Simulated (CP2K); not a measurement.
# CH9BOSi2 (SMILES CBO[SiH2][SiH3]) at PM6

Aim: the energy difference between two shapes of CH9BOSi2 at PM6, from 2 runs. 

The results are computed with CP2K 2026.2.

2 further runs of the same task are left out: 2 that didn't finish.

### 1 The structure to begin with

The species is CH9BOSi2 (14 atoms), meant as a singlet with charge 0. SMILES: `CBO[SiH2][SiH3]`. Geometry: a rough force-field guess. This is one conformer, not always the lowest.

Bond lengths: C1–B2 1.521 Å, B2–O3 1.443 Å, O3–Si4 1.738 Å, Si4–Si5 2.267 Å, C1–H6 1.161 Å, C1–H7 1.115 Å, C1–H8 1.103 Å, B2–H9 1.179 Å, Si4–H10 1.395 Å, Si4–H11 1.503 Å, Si5–H12 1.498 Å, Si5–H13 1.519 Å, Si5–H14 1.426 Å. Some angles: C1–B2–O3 120.1°, B2–O3–Si4 110.0°, O3–Si4–Si5 108.2°, C1–B2–H9 119.2°, O3–B2–H9 120.4°, B2–C1–H6 112.6°, B2–C1–H7 112.1°, B2–C1–H8 111.9°, O3–Si4–H10 111.6°, O3–Si4–H11 107.7°.

### 2 A single-point energy at PM6

Input file gas.inp:

```
&GLOBAL
  PROJECT_NAME gas
  RUN_TYPE ENERGY
  PRINT_LEVEL MEDIUM
&END GLOBAL

&FORCE_EVAL
  METHOD QS
  &DFT
    CHARGE 0
    MULTIPLICITY 1
    &QS
      METHOD PM6
      EPS_DEFAULT 1.0E-10
      &SE
        &COULOMB
          CUTOFF [angstrom] 50
          RC_RANGE [angstrom] 0
        &END COULOMB
        &EXCHANGE
          CUTOFF [angstrom] 50
          RC_RANGE [angstrom] 0
        &END EXCHANGE
      &END SE
    &END QS
    &POISSON
      PERIODIC NONE
      POISSON_SOLVER ANALYTIC
    &END POISSON
    &SCF
      SCF_GUESS ATOMIC
      EPS_SCF 1.0E-07
      MAX_SCF 80
      ADDED_MOS 2
      &DIAGONALIZATION
        ALGORITHM STANDARD
      &END DIAGONALIZATION
      &MIXING
        METHOD DIRECT_P_MIXING
        ALPHA 0.4
      &END MIXING
    &END SCF
    &PRINT
      &MOMENTS
        PERIODIC F
        REFERENCE COM
        MAX_MOMENT 1
      &END MOMENTS
      &MO ON
        ENERGIES T
        OCCUPATION_NUMBERS T
        NDIGITS 6
        &EACH
          QS_SCF 0
        &END EACH
        ADD_LAST NUMERIC
      &END MO
      &HIRSHFELD OFF
      &END HIRSHFELD
    &END PRINT
  &END DFT
  &SUBSYS
    &CELL
      ABC [angstrom] 17.1 16.2 17.5
      PERIODIC NONE
    &END CELL
    &COORD
      C     -1.518800     0.056500     1.375800
      B     -0.241200    -0.762600     1.483700
      O      1.034400    -0.153900     1.193400
      Si     1.516900    -0.530900    -0.433500
      Si     0.461200     0.903700    -1.835400
      H     -1.322000     1.148500     1.034500
      H     -2.045000     0.143500     2.355100
      H     -2.205600    -0.352100     0.615100
      H     -0.294000    -1.854500     1.924000
      H      2.900000    -0.441100    -0.592500
      H      1.024500    -1.915900    -0.748100
      H      0.887900     2.285500    -1.445700
      H     -1.050200     0.815700    -1.715200
      H      0.839100     0.628600    -3.182600
    &END COORD
    &TOPOLOGY
      &CENTER_COORDINATES
      &END CENTER_COORDINATES
    &END TOPOLOGY
  &END SUBSYS
&END FORCE_EVAL
```

Command:

```console
$ OMP_NUM_THREADS=1 cp2k.psmp gas.inp > gas.out
```

What it wrote:

```text
CP2K| version string:                                       CP2K version 2026.2
 CP2K| Input file name                                                   gas.inp

 GLOBAL| Basis set file name                                           BASIS_SET
 GLOBAL| Potential file name                                           POTENTIAL
 GLOBAL| Coordinate file name                                      __STD_INPUT__
 GLOBAL| Method name                                                        CP2K
 GLOBAL| Project name                                                        gas
 GLOBAL| Run type                                                         ENERGY
 GLOBAL| FFT library                                                       FFTW3
 GLOBAL| Diagonalization library                                       ScaLAPACK
 GLOBAL| Global print level                                               MEDIUM
 GLOBAL| Total number of message passing processes                             1
 GLOBAL| Number of threads for this process                                    1
 GLOBAL| CPU model name                                                  UNKNOWN

 CELL| Volume [angstrom^3]:                                          4847.850000
 CELL| Vector a [angstrom]:      17.100     0.000     0.000   |a| =    17.100000
 CELL| Vector b [angstrom]:       0.000    16.200     0.000   |b| =    16.200000
 CELL| Vector c [angstrom]:       0.000     0.000    17.500   |c| =    17.500000
 CELL| Angle (b,c), alpha [degree]:                                    90.000000
 CELL| Angle (a,c), beta  [degree]:                                    90.000000
 CELL| Angle (a,b), gamma [degree]:                                    90.000000
 CELL| Numerically orthorhombic:                                             YES
 CELL| Periodicity                                                          NONE

 GENERATE|  Preliminary Number of Bonds generated:                             0
 GENERATE|  Achieved consistency in connectivity generation.

                                   2008 - 2015

 SEMIEMPIRICAL|                             Coulomb Integral cutoff/taper values
 SEMIEMPIRICAL| Cutoff [a.u.]                                             94.486
 SEMIEMPIRICAL| Taper  [a.u.]                                             94.486
 SEMIEMPIRICAL| Range  [a.u.]                                              0.000

 SEMIEMPIRICAL|                            Exchange Integral cutoff/taper values
 SEMIEMPIRICAL| Cutoff [a.u.]                                             94.486
 SEMIEMPIRICAL| Taper  [a.u.]                                             94.486
 SEMIEMPIRICAL| Range  [a.u.]                                              0.000

 ATOMIC KIND INFORMATION

  1. Atomic kind: C                                     Number of atoms:       1

     Orbital Basis Set                                             Carbon_STO-6G

       Number of orbital shell sets:                                           2
       Number of orbital shells:                                               2
       Number of primitive Cartesian functions:                               12
       Number of Cartesian basis functions:                                    4
       Number of spherical basis functions:                                    4
       Norm type:                                                              2

     AE Potential information for                                         Carbon
       Gaussian exponent of the core charge distribution:               3.373250
       Electronic configuration (s p d ...):                       2   2   0   0

  2. Atomic kind: B                                     Number of atoms:       1

     Orbital Basis Set                                              Boron_STO-6G

       Number of orbital shell sets:                                           2
       Number of orbital shells:                                               2
       Number of primitive Cartesian functions:                               12
       Number of Cartesian basis functions:                                    4
       Number of spherical basis functions:                                    4
       Norm type:                                                              2

     AE Potential information for                                          Boron
       Gaussian exponent of the core charge distribution:               2.974420
       Electronic configuration (s p d ...):                       2   1   0   0

  3. Atomic kind: O                                     Number of atoms:       1

     Orbital Basis Set                                             Oxygen_STO-6G

       Number of orbital shell sets:                                           2
       Number of orbital shells:                                               2
       Number of primitive Cartesian functions:                               12
       Number of Cartesian basis functions:                                    4
       Number of spherical basis functions:                                    4
       Norm type:                                                              2

     AE Potential information for                                         Oxygen
       Gaussian exponent of the core charge distribution:               3.753049
       Electronic configuration (s p d ...):                       2   4   0   0

  4. Atomic kind: Si                                    Number of atoms:       2

     Orbital Basis Set                                            Silicon_STO-6G

       Number of orbital shell sets:                                           3
       Number of orbital shells:                                               3
       Number of primitive Cartesian functions:                               18
       Number of Cartesian basis functions:                                   10
       Number of spherical basis functions:                                    9
       Norm type:                                                              2

     AE Potential information for                                        Silicon
       Gaussian exponent of the core charge distribution:               1.623245
       Electronic configuration (s p d ...):                       2   2   0   0

  5. Atomic kind: H                                     Number of atoms:       9

     Orbital Basis Set                                           Hydrogen_STO-6G

       Number of orbital shell sets:                                           1
       Number of orbital shells:                                               1
       Number of primitive Cartesian functions:                                6
       Number of Cartesian basis functions:                                    1
       Number of spherical basis functions:                                    1
       Norm type:                                                              2

     AE Potential information for                                       Hydrogen
       Gaussian exponent of the core charge distribution:              12.500000
       Electronic configuration (s p d ...):                       1   0   0   0

 MOLECULE KIND INFORMATION

 All atoms are their own molecule, skipping detailed information

 TOTAL NUMBERS AND MAXIMUM NUMBERS

  Total number of            - Atomic kinds:                                   5
                             - Atoms:                                         14
                             - Shell sets:                                    21
                             - Shells:                                        21
                             - Primitive Cartesian functions:                126
                             - Cartesian basis functions:                     41
                             - Spherical basis functions:                     39

  Maximum angular momentum of the orbital basis functions:                     2

 MODULE QUICKSTEP: ATOMIC COORDINATES IN ANGSTROM

   Atom Kind Element         X             Y             Z       Z(eff)     Mass
      1    1 C     6      6.684000      7.971700     10.539550   4.0000  12.0107
      2    2 B     5      7.961600      7.152600     10.647450   3.0000  10.8110
      3    3 O     8      9.237200      7.761300     10.357150   6.0000  15.9994
      4    4 Si   14      9.719700      7.384300      8.730250   4.0000  28.0855
      5    4 Si   14      8.664000      8.818900      7.328350   4.0000  28.0855
      6    5 H     1      6.880800      9.063700     10.198250   1.0000   1.0079
      7    5 H     1      6.157800      8.058700     11.518850   1.0000   1.0079
      8    5 H     1      5.997200      7.563100      9.778850   1.0000   1.0079
      9    5 H     1      7.908800      6.060700     11.087750   1.0000   1.0079
     10    5 H     1     11.102800      7.474100      8.571250   1.0000   1.0079
     11    5 H     1      9.227300      5.999300      8.415650   1.0000   1.0079
     12    5 H     1      9.090700     10.200700      7.718050   1.0000   1.0079
     13    5 H     1      7.152600      8.730900      7.448550   1.0000   1.0079
     14    5 H     1      9.041900      8.543800      5.981150   1.0000   1.0079

 SCF PARAMETERS         Density guess:                                    ATOMIC
                        --------------------------------------------------------
                        max_scf:                                              80
                        max_scf_history:                                       0
                        max_diis:                                              4
                        --------------------------------------------------------
                        eps_scf:                                        1.00E-07
                        eps_scf_history:                                0.00E+00
                        eps_diis:                                       1.00E-01
                        eps_eigval:                                     1.00E-05
                        --------------------------------------------------------
                        level_shift [a.u.]:                             0.000000
                        added MOs                                         2    0
                        --------------------------------------------------------
                        Mixing method:                           DIRECT_P_MIXING
                        --------------------------------------------------------
                        No outer SCF

 PW_GRID| Information for grid number                                          1
 PW_GRID| Cutoff [a.u.]                                                      1.0
 PW_GRID| spherical cutoff:                                                   NO
 PW_GRID|   Bounds   1             -7       7                Points:          15
 PW_GRID|   Bounds   2             -7       7                Points:          15
 PW_GRID|   Bounds   3             -7       7                Points:          15
 PW_GRID| Volume element (a.u.^3)   9.693         Volume (a.u.^3)     32714.9138
 PW_GRID| Grid span                                                    FULLSPACE

 POISSON| Solver                                                        ANALYTIC
 POISSON| Periodicity                                                       NONE

 Extrapolation method: initial_guess

 Number of electrons:                                                         30
 Number of occupied orbitals:                                                 15
 Number of molecular orbitals:                                                17

 Number of orbital functions:                                                 39
 Number of independent orbital functions:                                     39

 SCF WAVEFUNCTION OPTIMIZATION

  Step     Update method      Time    Convergence         Total energy    Change
  ------------------------------------------------------------------------------
     1 P_Mix/Diag. 0.40E+00    0.0     0.83337120       -19.7379016626 -1.97E+01
     2 P_Mix/Diag. 0.40E+00    0.0     0.49646304       -22.1572231738 -2.42E+00
     3 P_Mix/Diag. 0.40E+00    0.0     0.29254489       -23.9349067018 -1.78E+00
     4 P_Mix/Diag. 0.40E+00    0.0     0.17507488       -25.1287112498 -1.19E+00
     5 P_Mix/Diag. 0.40E+00    0.0     0.10494672       -25.8948512400 -7.66E-01
     6 P_Mix/Diag. 0.40E+00    0.0     0.06349765       -26.3745168433 -4.80E-01
     7 DIIS/Diag.  0.49E-02    0.0     0.09470735       -26.6706626512 -2.96E-01
     8 DIIS/Diag.  0.20E-02    0.0     0.01599788       -27.1355850668 -4.65E-01
     9 DIIS/Diag.  0.48E-02    0.0     0.02095878       -27.1350598709  5.25E-04
    10 DIIS/Diag.  0.24E-02    0.0     0.00715465       -27.1356617407 -6.02E-04
    11 DIIS/Diag.  0.30E-03    0.0     0.00055462       -27.1357088970 -4.72E-05
    12 DIIS/Diag.  0.16E-03    0.0     0.00057977       -27.1357103366 -1.44E-06
    13 DIIS/Diag.  0.19E-04    0.0     0.00010712       -27.1357108991 -5.62E-07
    14 DIIS/Diag.  0.90E-05    0.0     0.00007028       -27.1357109200 -2.09E-08
    15 DIIS/Diag.  0.32E-05    0.0     0.00004057       -27.1357109240 -4.03E-09
    16 DIIS/Diag.  0.57E-06    0.0     0.00000374       -27.1357109247 -7.15E-10
    17 DIIS/Diag.  0.24E-06    0.0     0.00000114       -27.1357109247 -1.63E-11
    18 DIIS/Diag.  0.11E-06    0.0     0.00000025       -27.1357109247 -2.18E-12
    19 DIIS/Diag.  0.64E-07    0.0     0.00000022       -27.1357109247 -4.55E-13
    20 DIIS/Diag.  0.49E-07    0.0     0.00000028       -27.1357109247  0.00E+00
    21 DIIS/Diag.  0.66E-07    0.0     0.00000021       -27.1357109247  9.24E-14
    22 DIIS/Diag.  0.42E-07    0.0     0.00000006       -27.1357109247 -1.56E-13

  *** SCF run converged in    22 steps ***

  Core-core repulsion energy [eV]:                           1881.76952681098078
  Core Hamiltonian energy [eV]:                             -1160.05837734895840
  Two-electron integral energy [eV]:                        -2920.22279131036294
  Electronic energy [eV]:                                   -2620.16977300414010

  Total energy [eV]:                                         -738.40024619315932

  Atomic reference energy [eV]:                               735.55703833803159
  Heat of formation [kcal/mol]:                               -65.56593593398040

 MO| EIGENVALUES AND OCCUPATION NUMBERS
 MO|
 MO|  Index      Eigenvalue [a.u.]        Eigenvalue [eV]             Occupation
 MO|      1              -1.056496             -28.748725               2.000000
 MO|      2              -0.897744             -24.428855               2.000000
 MO|      3              -0.744696             -20.264218               2.000000
 MO|      4              -0.670570             -18.247150               2.000000
 MO|      5              -0.626696             -17.053263               2.000000
 MO|      6              -0.543759             -14.796437               2.000000
 MO|      7              -0.524944             -14.284461               2.000000
 MO|      8              -0.505412             -13.752963               2.000000
 MO|      9              -0.482000             -13.115883               2.000000
 MO|     10              -0.457274             -12.443055               2.000000
 MO|     11              -0.439617             -11.962580               2.000000
 MO|     12              -0.434970             -11.836141               2.000000
 MO|     13              -0.410114             -11.159778               2.000000
 MO|     14              -0.386384             -10.514055               2.000000
 MO|     15              -0.317768              -8.646894               2.000000
 MO|     16              -0.018102              -0.492572               0.000000
 MO|     17              -0.002496              -0.067913               0.000000
 MO| Sum:                                                              30.000000
 MO| E(Fermi):           -0.317768 a.u.         -8.646894 eV
 MO| Band gap:            0.299666 a.u.          8.154322 eV

 POPULATION ANALYSIS

  # Atom   Element   Kind        Atomic population                    Net charge
       1      C         1                 4.650784                     -0.650784
       2      B         2                 2.625981                      0.374019
       3      O         3                 6.578052                     -0.578052
       4      Si        4                 3.654748                      0.345252
       5      Si        4                 3.930885                      0.069115
       6      H         5                 0.826917                      0.173083
       7      H         5                 0.821204                      0.178796
       8      H         5                 0.825937                      0.174063
       9      H         5                 0.959404                      0.040596
      10      H         5                 1.012989                     -0.012989
      11      H         5                 1.029721                     -0.029721
      12      H         5                 1.023351                     -0.023351
      13      H         5                 1.029229                     -0.029229
      14      H         5                 1.030798                     -0.030798
 # Total charge                          30.000000                     -0.000000

 SE_DIPOLE| Dipole type                                             non-periodic
 SE_DIPOLE| Moment [a.u.]           0.47335521       0.19484317       0.30247910
 SE_DIPOLE| Moment [Debye]          1.20314883       0.49524188       0.76882510
 SE_DIPOLE| Derivative [a.u.]       0.00000000       0.00000000       0.00000000

 ENERGY| Total FORCE_EVAL ( QS ) energy [hartree]            -27.135710924722027

 MEMORY| Estimated peak process memory [MiB]                                 139

 -------------------------------------------------------------------------------
 ----                             MULTIGRID INFO                            ----
 -------------------------------------------------------------------------------
 total grid count     :          3660              cutoff [a.u.]            1.00

 -------------------------------------------------------------------------------
 -                                                                             -
 -                                T I M I N G                                  -
 -                                                                             -
 -------------------------------------------------------------------------------
 SUBROUTINE                       CALLS  ASD         SELF TIME        TOTAL TIME
                                MAXIMUM       AVERAGE  MAXIMUM  AVERAGE  MAXIMUM
 CP2K                                 1  1.0    0.004    0.004    0.082    0.082
 qs_energies                          1  2.0    0.000    0.000    0.070    0.070
 scf_env_do_scf                       1  3.0    0.000    0.000    0.067    0.067
 scf_env_do_scf_inner_loop           22  4.0    0.002    0.002    0.067    0.067
 qs_scf_new_mos                      22  5.0    0.000    0.000    0.043    0.043
 calculate_dm_sparse                 22  6.0    0.000    0.000    0.022    0.022
 cp_dbcsr_plus_fm_fm_t               22  7.0    0.000    0.000    0.022    0.022
 qs_ks_update_qs_env                 22  5.0    0.000    0.000    0.018    0.018
 rebuild_ks_matrix                   22  6.0    0.000    0.000    0.017    0.017
 build_se_fock_matrix                22  7.0    0.000    0.000    0.017    0.017
 dbcsr_multiply_generic              22  8.0    0.001    0.001    0.017    0.017
 build_fock_matrix_coulomb           22  8.0    0.005    0.005    0.010    0.010
 eigensolver_simple                  22  6.0    0.001    0.001    0.008    0.008
 make_m2s                            44  9.0    0.001    0.001    0.007    0.007
 cp_fm_syevd                         22  7.0    0.007    0.007    0.007    0.007
 -------------------------------------------------------------------------------

 -------------------------------------------------------------------------------
```

Run time: 0.48 s. Hardware: 1 thread of Arm Neoverse N1, shared host; peak memory 0.14 GiB.

(Part 1 of 2 ends here.)
